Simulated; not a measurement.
# N₂ on a two-dimensional sheet of SiGe of the honeycomb type: a line through an energy map, part 4 of 4

How does the energy of N₂ on a two-dimensional sheet of SiGe of the honeycomb type (8 atoms of substrate and one adsorbate in a 2 × 2 cell) vary with height of the N2 axis above the plane of Si1, at distance N9-N10 = 1.269 Å?

DFT PBE+D3(BJ), scalar-relativistic, plane waves, PAW.

### Step 11. Point (1.269 Å, 3.60 Å)

Input file input.yaml:

```yaml
crystal:
  lattice:
    - [7.8413034533, -1.0e-10, 0.0]
    - [-3.9206517266, 6.7907679894, 0.0]
    - [0.0, 0.0, 18.5880094219]
  atoms:
    - { symbol: Si, position: [0.1666666667, 0.3333333333, 0.246826291] }
    - { symbol: Si, position: [0.1666666667, 0.8333333333, 0.246826291] }
    - { symbol: Si, position: [0.6666666667, 0.3333333333, 0.246826291] }
    - { symbol: Si, position: [0.6666666667, 0.8333333333, 0.246826291] }
    - { symbol: Ge, position: [0.3333333333, 0.1666666667, 0.2151924883] }
    - { symbol: Ge, position: [0.3333333333, 0.6666666667, 0.2151924883] }
    - { symbol: Ge, position: [0.8333333333, 0.1666666667, 0.2151924883] }
    - { symbol: Ge, position: [0.8333333333, 0.6666666667, 0.2151924883] }
    - { symbol: "N", position: [0.4190823307, 0.5, 0.4404995304] }
    - { symbol: "N", position: [0.5809176693, 0.5, 0.4404995304] }
basis:
  ecutwfc: 420
kpoints:
  mp_grid: { grid: [6, 6, 1] }
hamiltonian:
  xc: pbe
  pseudopotentials: { kind: paw, paw: { folder: soft_1 } }
  dispersion: d3bj
scf:
  occupations: { method: gaussian, width: 0.1 }
output:
  forces: true
  eigenvalues: true
efield:
  axis: 3
  dipole_correction: true
  ramp_width: 0.04
```

Started as:

```
$ dft run input.yaml --threads 1 --pin off --max-ram 3072MiB --backend cpu --events-out ev --progress --plain --runs-dir out
```

The log of the run, cut to the lines that bear on the results:

```text
[...]
SCF converged after 8 iterations
Free energy (F): -20486.695162 eV
[...]
E sigma→0 (E₀):  -20486.692040 eV
Entropy (-TS):   -0.006243 eV (-0.624 meV/atom)
Fermi energy:    -2.325875 eV
Dipole field:    D = -0.009738 V/Å  (p = -0.053264 e·Å, saw-weighted, corrected)
Work function:   Φ+ = 4.6720 eV   Φ− = 4.4909 eV
[...]
  atom   2  Si     0.00000000     0.00571295     0.00769522
  atom   3  Si    -0.00898416     0.00305909     0.02182471
  atom   4  Si     0.00000000     0.00316691     0.00260000
  atom   5  Ge     0.00000000     0.00130971    -0.00118791
  atom   6  Ge     0.00480359    -0.00159127     0.00875765
  atom   7  Ge    -0.00000000    -0.00680155     0.00513066
  atom   8  Ge    -0.00480359    -0.00159127     0.00875765
[...]
--- Band table (eV; the first three rows and the last of 13) ---
[...]
```

Run time: 44 s. Hardware: 1 thread of Arm Neoverse V2, shared host; peak memory 1 GiB.

From the log: work function 4.67 eV (top face), 4.49 eV (bottom face); gap on the mesh 13 meV, too small against the smearing to count; dipole along +c -0.053 e·Å per cell.

### Step 12. Changing settings: chi_scale 0.0, ecutwfc left out

Edit input.yaml of step 11 so:

```diff
@@ -16,4 +16,2 @@
     - { symbol: "N", position: [0.5809176693, 0.5, 0.4404995304] }
-basis:
-  ecutwfc: 420
 kpoints:
@@ -26,2 +24,3 @@
   occupations: { method: gaussian, width: 0.1 }
+  initial_density: { chi_scale: 0.0 }
 output:
```

Started as:

```
$ dft run input.yaml --threads 1 --pin off --max-ram 3072MiB --backend cpu --events-out ev --progress --plain --runs-dir out
```

The log of the run:

```text
Warning: RAYON_NUM_THREADS=1 ignored (pool sized by the plan → 1); use --threads N
[... 10 set-up lines as earlier in the session ...]
Crystal: 10 atoms, lattice volume = 989.783 Å³
Basis set: ecut = 420 eV, 19293 PW (Γ), exchange–correlation on 108×108×250 points (8 copies of the dense FFT grid, shifted against one another)
Bands: 51, of which v1, the nominal top of the filled ones, is band 41 counted from 1 (40 counted from 0)
[... 2 set-up lines as earlier in the session ...]
k-points: 13 of 36 (time reversal used)
[... 7 set-up lines as earlier in the session ...]
Initial density: superposition of atomic densities (chi_scale 0, normalization cell), built separately for each of the 2 bonded fragments (scf.initial_density.interfragment_charge_transfer: auto; true builds it for the cell as a whole; a typed value also counts as a typed key of the start: scf.initial_density.chi_scale says what that changes, if anything)
[... 2 set-up lines as earlier in the session ...]
SCF iter   1: F=—  HF=-20487.758554 eV  |F-HF|=—  |Δ(HF+E_count)|=         —  Δρ=2.11e-2  dr2=3.59e0  ethr=3.10e-3  p=0.000 e·Å  D=4.09e-5 V/Å  ΔV_dip=-0.00 eV  dr2_dipole=2.74e-3  V_vac-E_F(+/−)=5.69/5.69 eV  ⟨swp⟩=15.8  Hψ=3557  notcnv=0  defer=2
efield: sawtooth ramp at fractional position 0.8078 (placed from the atoms, in the widest stretch of the axis that holds none; the zero of the levels goes with the place), width 0.0400; the density the first Hamiltonian is built on has a dipole p = 0.000 e·Å; the dipole correction subtracts the counter field D = 4.09e-5 V/Å, which shifts the + side's vacuum level by -0.00 eV against the − side's; the planar-averaged density in the ramp window peaks in size at 7.8e-7 e/Å³
preconditioner: auto → LDOS  [metal: Δε(μ)=0.044 eV  Ē_g=7.408 eV  σ=0.100 eV  W_gap=0.24  n_scr=94 (ndim 8)  ℏωp=7.5 eV  f_vac=0.670  D(μ)=1.20/eV (n_scr^D=2)  β→1.0]
SCF iter   2: F=—  HF=-20486.920647 eV  |F-HF|=—  |Δ(HF+E_count)|=   8.38e-1  Δρ=6.76e-3  dr2=6.15e-1  ethr=3.10e-3  p=-0.077 e·Å  D=-1.41e-2 V/Å  ΔV_dip=0.26 eV  dr2_dipole=1.12e-2  V_vac-E_F(+/−)=4.42/4.16 eV  ⟨swp⟩=3.2  Hψ=1227  notcnv=0  defer=37
SCF iter   3: F=—  HF=-20486.721906 eV  |F-HF|=—  |Δ(HF+E_count)|=   1.99e-1  Δρ=2.21e-3  dr2=1.20e-1  ethr=7.50e-4  p=0.000 e·Å  D=8.69e-5 V/Å  ΔV_dip=-0.00 eV  dr2_dipole=1.49e-2  V_vac-E_F(+/−)=4.63/4.63 eV  ⟨swp⟩=3.2  Hψ=1095  notcnv=0  defer=37
SCF iter   4: F=—  HF=-20486.696879 eV  |F-HF|=—  |Δ(HF+E_count)|=   2.50e-2  Δρ=5.12e-4  dr2=7.90e-3  ethr=1.46e-4  p=-0.069 e·Å  D=-1.26e-2 V/Å  ΔV_dip=0.23 eV  dr2_dipole=1.04e-3  V_vac-E_F(+/−)=4.71/4.48 eV  ⟨swp⟩=2.3  Hψ=1096  notcnv=0  defer=31
SCF iter   5: F=—  HF=-20486.695152 eV  |F-HF|=—  |Δ(HF+E_count)|=   1.73e-3  Δρ=1.11e-4  dr2=1.32e-4  ethr=9.63e-6  p=-0.054 e·Å  D=-9.78e-3 V/Å  ΔV_dip=0.18 eV  dr2_dipole=2.18e-6  V_vac-E_F(+/−)=4.68/4.50 eV  ⟨swp⟩=2.0  Hψ=875  notcnv=0  defer=31
SCF iter   6: F=—  HF=-20486.695176 eV  |F-HF|=—  |Δ(HF+E_count)|=   2.41e-5  Δρ=3.61e-5  dr2=8.94e-6  ethr=1.60e-7  p=-0.053 e·Å  D=-9.75e-3 V/Å  ΔV_dip=0.18 eV  dr2_dipole=3.35e-8  V_vac-E_F(+/−)=4.67/4.49 eV  ⟨swp⟩=2.9  Hψ=1415  notcnv=0  defer=31
SCF iter   7: F=—  HF=-20486.695161 eV  |F-HF|=—  |Δ(HF+E_count)|=   1.54e-5  Δρ=9.01e-6  dr2=8.88e-7  ethr=1.09e-8  p=-0.053 e·Å  D=-9.75e-3 V/Å  ΔV_dip=0.18 eV  dr2_dipole=4.10e-9  V_vac-E_F(+/−)=4.67/4.49 eV  ⟨swp⟩=2.0  Hψ=1168  notcnv=0  defer=31
SCF iter   8: F=-20486.695162 eV  HF=-20486.695162 eV  |F-HF|=7.82e-8  |Δ(HF+E_count)|=   6.52e-7  Δρ=2.61e-6  dr2=8.27e-8  ethr=1.22e-10  p=-0.053 e·Å  D=-9.74e-3 V/Å  ΔV_dip=0.18 eV  dr2_dipole=2.88e-12  V_vac-E_F(+/−)=4.67/4.49 eV  ⟨swp⟩=19.0  Hψ=3961  notcnv=0
SCF 1 converged in 8 iterations: F = -20486.695162 eV  dr2 = 8.27e-8
SCF converged after 8 iterations
Free energy (F): -20486.695162 eV
Harris-Foulkes:  -20486.695162 eV  (|F-HF|=7.82e-8)
Internal energy: -20486.688919 eV  (E = F + TS)
E sigma→0 (E₀):  -20486.692040 eV
Entropy (-TS):   -0.006243 eV (-0.624 meV/atom)
Fermi energy:    -2.325877 eV
Dipole field:    D = -0.009738 V/Å  (p = -0.053264 e·Å, saw-weighted, corrected)
Work function:   Φ+ = 4.6720 eV   Φ− = 4.4909 eV
Levels:          The Fermi level and band energies are counted from a zero that moves with the ramp; work functions are not
--- Per-component energies (eV) ---
  E_band       = -1417.989862
  E_kinetic    = 758.547813
  E_local      = -32619.811474  (includes V_loc(G=0)·N_el)
  E_nonlocal   = 1031.200674
  E_hartree    = 15598.705050
  E_xc         = -618.049666
  E_vxc        = -583.151644  (∫ρ·V_xc dr)
  E_paw        = -10347.318895  (= ΣΔE_a)
  E_vpaw       = -1200.981132  (= ΣTr[D̂ρ^β])
  E_aug_tail   = 0.001790  (compensation charges beyond the density's cutoff)
  E_efield     = 0.000259  (sawtooth field / dipole correction)
  E_vefield    = -1.172102  (∫n·V_field dr)
  E_ewald      = 5711.519480
  E_disp       = -1.483949  (pairwise vdW)
  E_smearing   = -0.006243  (= −TS)
  E_closure    = 0.000000  (closes the sum)
  Σ components = -20486.695162   (vs F -20486.695162, Δ=0.00e0)
--- Forces (eV/Å), atoms counted from 1 ---
  atom   1  Si     0.00898612     0.00306032     0.02182487
  atom   2  Si     0.00000000     0.00571289     0.00769606
  atom   3  Si    -0.00898612     0.00306032     0.02182487
  atom   4  Si     0.00000000     0.00316452     0.00260011
  atom   5  Ge     0.00000000     0.00131259    -0.00118780
  atom   6  Ge     0.00480591    -0.00159284     0.00875793
  atom   7  Ge    -0.00000000    -0.00680124     0.00512991
  atom   8  Ge    -0.00480591    -0.00159284     0.00875793
  atom   9  N     13.08447580    -0.00316077    -0.03764317
  atom  10  N    -13.08447580    -0.00316077    -0.03764317
  max |Σ_I F_I| component: 1.18e-4 eV/Å
--- Band table (eV; the first three rows and the last of 13) ---
  k-point 0: bands = ["-26.7149", "-26.7102", "-26.7085", "-26.7037", "-26.6898", "-26.6890", "-26.6883", "-26.6863", "-26.6851", "-26.6848", "-26.6803", "-26.6802", "-26.6459", "-26.6457", "-26.6448", "-26.6428", "-26.6419", "-26.6354", "-26.6326", "-26.6322", "-23.3990", "-13.6169", "-12.2719", "-11.5062", "-11.5057", "-11.5045", "-9.5449", "-9.5415", "-9.5414", "-8.0731", "-8.0619", "-7.7463", "-5.5795", "-4.6305", "-4.6292", "-4.6289", "-3.4209", "-3.4069", "-3.4053", "-3.1143", "-3.1137", "-1.6985", "-1.6496", "-1.6354", "-1.3020", "-1.2455", "-1.0452", "-0.8657", "-0.8645", "-0.8593", "0.1674"]
  k-point 1: bands = ["-26.7146", "-26.7101", "-26.7087", "-26.7037", "-26.6897", "-26.6888", "-26.6882", "-26.6863", "-26.6852", "-26.6850", "-26.6804", "-26.6802", "-26.6459", "-26.6454", "-26.6443", "-26.6423", "-26.6419", "-26.6360", "-26.6332", "-26.6326", "-23.3990", "-13.5377", "-12.2719", "-11.8329", "-11.5430", "-11.5421", "-9.4217", "-9.4200", "-9.0726", "-8.0730", "-8.0620", "-7.7460", "-5.5630", "-5.0166", "-5.0153", "-4.5588", "-3.8570", "-3.6875", "-3.3882", "-3.3725", "-3.2724", "-1.6197", "-1.5555", "-1.3526", "-1.2979", "-1.2321", "-0.7084", "-0.4101", "-0.3096", "-0.3077", "0.2155"]
  k-point 2: bands = ["-26.7138", "-26.7099", "-26.7093", "-26.7037", "-26.6896", "-26.6884", "-26.6879", "-26.6863", "-26.6855", "-26.6854", "-26.6806", "-26.6802", "-26.6459", "-26.6446", "-26.6429", "-26.6421", "-26.6412", "-26.6374", "-26.6345", "-26.6333", "-23.3990", "-13.3020", "-12.4033", "-12.2721", "-11.6102", "-11.6096", "-9.1594", "-9.1583", "-8.1148", "-8.0651", "-8.0365", "-7.7442", "-5.8289", "-5.6395", "-5.6376", "-4.7084", "-4.3516", "-4.1910", "-3.6347", "-3.4046", "-3.3880", "-1.4617", "-1.3383", "-1.2957", "-1.1675", "-0.9071", "-0.2290", "-0.1326", "0.2862", "0.9740", "0.9742"]
  k-point 12: bands = ["-26.7126", "-26.7117", "-26.7085", "-26.7038", "-26.6889", "-26.6884", "-26.6878", "-26.6875", "-26.6853", "-26.6849", "-26.6806", "-26.6804", "-26.6450", "-26.6443", "-26.6435", "-26.6427", "-26.6395", "-26.6378", "-26.6351", "-26.6343", "-23.3990", "-13.0694", "-12.6173", "-12.2722", "-12.1795", "-11.1193", "-9.6397", "-8.2796", "-8.0756", "-8.0618", "-7.7445", "-7.5567", "-6.4309", "-6.2454", "-5.3092", "-4.7001", "-4.5659", "-4.3265", "-4.0940", "-3.9348", "-2.8635", "-1.8246", "-1.3168", "-1.2964", "-0.6358", "-0.3507", "0.1156", "0.1994", "0.3917", "1.1325", "1.6720"]
```

Wall time 46 s (1 thread of Arm Neoverse V2, shared host); peak memory 1 GiB.

```tsv
run	ending	energy change	gap (eV)	force (eV/Å)	cycles	time
step 11	converged	0	0.01	13.08	8	44 s
variant	converged	0.0 meV/atom	0.01	13.08	8	46 s
```

Energy and cycle count are those of the reference, so the change (start) left the result and the number of cycles as they were.

### Step 13. Results

What follows sums up all 4 parts.

```
height of the N2 axis above the plane of Si1 (Å)  step  energy (eV)  slope (eV per Å)  band gap on the k-mesh (eV)  dipole moment (e·Å)
                                            0.80     3          3.6             −3.23                        0.000               −0.032
                                            1.12     4          2.6             −2.88                        0.000               −0.057
                                            1.44     5          1.7             −2.85                        0.082               −0.042
                                            1.76     6          0.9             −2.12                        0.102               −0.051
                                            2.08     7         0.38             −1.13                        0.089               −0.067
                                            2.60     8        0.047             −0.27                        0.073               −0.081
                                            3.00    10          0.0             −0.01                        0.042               −0.074
                                            3.60    11        0.030              0.08                        0.013               −0.053
```

Energies count from the lowest point of the line. Slopes come from the forces (and the stress, where the cell changes), not from differences of energies.

```tsv
run	outcome
step 9, run with occupations.method fermi_dirac, occupations.width 0.005, ecutwfc left out (against step 8)	0.0 meV/atom
step 12, run with chi_scale 0.0, ecutwfc left out (against step 11)	0.0 meV/atom
```

**Reading.** The lowest point computed on the line is at 3.00 Å. Energies and slopes round the minimum, fitted together, put the minimum at 3.033 Å, with a curvature of about 0.33 eV per Å². The highest point computed, at 0.80 Å, lies 3.6 eV above the lowest. The gap on the mesh reads zero on part of the line; semilocal functionals close small gaps early. This is one cut through a surface in two coordinates; the map's lowest point lies off it. The gap on the mesh closes on part of the grid. The runs have no spin polarisation; an open-shell atom or a torn bond's fragment regains its moment more than about 2.3 Å from its partners, so points where that holds lie too high, by up to some tenths of an eV; an intact closed-shell molecule is not affected.
